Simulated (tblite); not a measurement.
# GFN1-xTB run of CH2GaNS (GaH2(NCS))

What is the vertical ionisation energy of CH2GaNS (GaH2(NCS)) at GFN1-xTB? The job is set up through a Python script.

The results are computed with tblite 0.8.0.

30 further runs of the same task are left out: 1 that didn't finish, 29 set aside as unsound or not needed.

## 1. Starting point

The species is CH2GaNS (6 atoms), meant as a singlet with charge 0. SMILES: `[H][Ga]([H])[N]=C=S`. The shape comes from GFN2-xTB, which is rough for such elements, and wasn't checked as a minimum.

Bond lengths: Ga1–N4 1.826 Å, N4–C5 1.202 Å, C5–S6 1.551 Å, Ga1–H2 1.545 Å, Ga1–H3 1.545 Å. Angles: Ga1–N4–C5 178.6°, N4–C5–S6 179.9°, H2–Ga1–N4 116.4°, H3–Ga1–N4 116.3°, H2–Ga1–H3 127.3°.

## 2. Energy and forces at GFN1-xTB

script.py reads:

```python
"""GFN1-xTB energy and gradient"""
import json
import numpy as np
from tblite.interface import Calculator

symbols = ["Ga", "H", "H", "N", "C", "S"]
numbers = np.array([31, 1, 1, 7, 6, 16])
positions = np.array([
    [0.670630, 1.164170, -0.002760],
    [2.211160, 1.060940, 0.047470],
    [-0.181080, 2.452850, -0.032100],
    [-0.249060, -0.412950, -0.020030],
    [-0.842440, -1.458460, -0.004760],
    [-1.609210, -2.806540, 0.012170],
]) / 0.5291772  # angstrom to bohr

tb = Calculator("GFN1-xTB", numbers, positions, charge=0, uhf=0)
tb.set("verbosity", 0)
tb.set("accuracy", 0.1)
tb.add("spin-polarization", 1.0)
sp = tb.singlepoint()

print(f"Energy: {sp.get('energy'):.8f} Eh")
eps = np.atleast_2d(sp.get("orbital-energies")) * 27.211386
occ = np.atleast_2d(sp.get("orbital-occupations"))
filled = occ.sum(axis=0) if eps.shape[0] == 1 else occ[0]
homo = np.nonzero(filled > 0.5)[0].max()
print("  MO   occupation   energy/eV")
for i in range(max(0, homo - 4), min(eps.shape[1], homo + 5)):
    print(f"{i + 1:4d} {filled[i]:10.4f} {eps[0, i]:12.4f}")
mu = sp.get("dipole") * 2.541746
print(f"Dipole moment: {np.linalg.norm(mu):.4f} D, components " + " ".join(f"{c:.4f}" for c in mu))
q = sp.get("charges")
g = sp.get("gradient")
print("atom     charge      dE/dx        dE/dy        dE/dz   (Eh/bohr)")
for i, s in enumerate(symbols):
    print(f"{s:<2}{i + 1:<3} {q[i]:9.4f} {g[i, 0]:12.7f} {g[i, 1]:12.7f} {g[i, 2]:12.7f}")
print(f"gradient norm {np.linalg.norm(g):.6f} Eh/bohr")
out = {k: np.asarray(sp.get(k)).tolist() for k in ("energy", "gradient", "charges", "dipole", "orbital-energies", "orbital-occupations")}
out.update(symbols=symbols, positions=(positions * 0.529177210903).tolist())
json.dump(out, open("results.json", "w"))
```

Command:

```
$ python script.py
```

The program printed:

```text
Energy: -11.38319466 Eh
  MO   occupation   energy/eV
   6     1.0000     -13.8457
   7     1.0000     -13.4195
   8     1.0000     -12.8468
   9     1.0000     -10.8221
  10     1.0000     -10.6886
  11     0.0000      -6.5754
  12     0.0000      -6.0755
  13     0.0000      -5.3179
  14     0.0000      -4.5993
Dipole moment: 2.7742 D, components 1.3987 2.3958 -0.0006
atom     charge      dE/dx        dE/dy        dE/dz   (Eh/bohr)
Ga1      0.4801   -0.0095035   -0.0165834   -0.0004537
H 2     -0.0871    0.0050087    0.0009746    0.0002752
H 3     -0.0873   -0.0017135    0.0048775    0.0000529
N 4     -0.3900    0.0037471    0.0063531    0.0000730
C 5      0.2993   -0.0050304   -0.0087528    0.0002180
S 6     -0.2150    0.0074916    0.0131311   -0.0001654
gradient norm 0.028343 Eh/bohr
```

Wall time 0.33 s (1 thread of Intel Xeon at 2.50GHz (Skylake/Cascade Lake), shared host).

## 3. The doublet cation, same level

input.xyz reads:

```xyz
6

Ga     0.670630     1.164170    -0.002760
H      2.211160     1.060940     0.047470
H     -0.181080     2.452850    -0.032100
N     -0.249060    -0.412950    -0.020030
C     -0.842440    -1.458460    -0.004760
S     -1.609210    -2.806540     0.012170
```

xtb_job.py reads:

```python
import json
import numpy as np
from tblite.interface import Calculator
from tblite.interface import symbols_to_numbers

symbols = list(map(str, np.loadtxt("input.xyz", skiprows=2, usecols=0, dtype=str, ndmin=1)))
numbers = np.array(symbols_to_numbers(symbols))
positions = np.loadtxt("input.xyz", skiprows=2, usecols=(1, 2, 3), ndmin=2) / 0.529177210903

calc = Calculator("GFN1-xTB", numbers, positions, charge=1, uhf=1)
calc.set("accuracy", 0.1)
calc.add("spin-polarization", 1.0)
sp = calc.singlepoint()

print(f"Energy: {sp.get('energy') * 627.5095:.8f} kcal/mol")
eps = np.atleast_2d(sp.get("orbital-energies")) * 27.211386
occ = np.atleast_2d(sp.get("orbital-occupations"))
filled = occ.sum(axis=0) if eps.shape[0] == 1 else occ[0]
homo = np.nonzero(filled > 0.5)[0].max()
print(f"HOMO {eps[0, homo]:.4f} eV")
if homo + 1 < eps.shape[1]:
    print(f"LUMO {eps[0, homo + 1]:.4f} eV, gap {eps[0, homo + 1] - eps[0, homo]:.4f} eV")
mu = sp.get("dipole") * 2.541746
print(f"Dipole moment: {np.linalg.norm(mu):.4f} D, components " + " ".join(f"{c:.4f}" for c in mu))
q = sp.get("charges")
g = sp.get("gradient")
print("atom     charge      dE/dx        dE/dy        dE/dz   (Eh/bohr)")
for i, s in enumerate(symbols):
    print(f"{s:<2}{i + 1:<3} {q[i]:9.4f} {g[i, 0]:12.7f} {g[i, 1]:12.7f} {g[i, 2]:12.7f}")
print(f"gradient norm {np.linalg.norm(g):.6f} Eh/bohr")
out = {k: np.asarray(sp.get(k)).tolist() for k in ("energy", "gradient", "charges", "dipole", "orbital-energies", "orbital-occupations")}
out.update(symbols=symbols, positions=(positions * 0.529177210903).tolist())
json.dump(out, open("results.json", "w"))
```

Command:

```
$ python xtb_job.py
```

The program printed:

```text
------------------------------------------------------------
  cycle        total energy    energy error   density error
------------------------------------------------------------
      1     -10.60717507181  -1.0738431E+01   4.2977744E-01
      2     -10.77784522220  -1.7067015E-01   2.8450799E-01
      3     -10.83776375392  -5.9918532E-02   1.3587813E-01
      4     -10.77034291432   6.7420840E-02   1.6874540E-01
      5     -10.85339370334  -8.3050789E-02   5.6117712E-02
      6     -10.86544102197  -1.2047319E-02   2.5152069E-02
      7     -10.86518042224   2.6059972E-04   2.2310818E-02
      8     -10.86608594478  -9.0552253E-04   6.9792846E-03
      9     -10.86622274510  -1.3680032E-04   1.1912605E-03
     10     -10.86621763466   5.1104405E-06   1.6329186E-03
     11     -10.86622321397  -5.5793150E-06   2.0199300E-04
     12     -10.86622330995  -9.5974562E-08   5.9823007E-05
     13     -10.86622331530  -5.3557798E-09   2.1565163E-05
     14     -10.86622331655  -1.2491128E-09   4.5121404E-06
     15     -10.86622331660  -4.9860560E-11   5.9892062E-07
------------------------------------------------------------

 total:                                   0.020 sec
Energy: -6818.65836029 kcal/mol
HOMO -17.6312 eV
LUMO -13.0889 eV, gap 4.5423 eV
Dipole moment: 0.2961 D, components -0.1241 -0.2688 0.0067
atom     charge      dE/dx        dE/dy        dE/dz   (Eh/bohr)
Ga1      0.6781   -0.0173670   -0.0304489   -0.0004910
H 2      0.0330    0.0062499    0.0028634    0.0002714
H 3      0.0320   -0.0007500    0.0068567    0.0000381
N 4     -0.2157    0.0174707    0.0308879   -0.0001089
C 5      0.3697   -0.0201589   -0.0357546    0.0006103
S 6      0.1029    0.0145553    0.0255955   -0.0003200
gradient norm 0.071662 Eh/bohr
```

Wall time 0.39 s (1 thread of Intel Xeon at 2.50GHz (Skylake/Cascade Lake), shared host).

## 4. Outcome

At GFN1-xTB:

| quantity | value |
| --- | --- |
| singlet CH2GaNS: total energy | -11.38319 Eh |
| singlet CH2GaNS: dipole moment | 2.77 D |
| singlet CH2GaNS: HOMO energy | -10.69 eV |
| singlet CH2GaNS: LUMO energy | -6.58 eV |
| singlet CH2GaNS: HOMO–LUMO gap | 4.11 eV |
| singlet CH2GaNS: largest force on an atom | 0.983 eV/Å |
| doublet cation: total energy | -10.86622 Eh |
| doublet cation: HOMO energy (as the program lists it) | -17.63 eV |
| doublet cation: LUMO energy (as the program lists it) | -13.09 eV |
| doublet cation: largest force on an atom | 2.111 eV/Å |
| vertical ionisation energy (to the doublet cation) | 14.068 eV |

What this shows: Removing an electron at fixed nuclei costs 14.07 eV (324 kcal/mol). The largest force (singlet CH2GaNS) is 0.98 eV/Å: the shape isn't a stationary point for this species at this level. No empirical shift is applied, and without it xTB methods put this difference several eV too high. Mulliken charges (singlet CH2GaNS) run from -0.39 on N4 to +0.48 on Ga1.
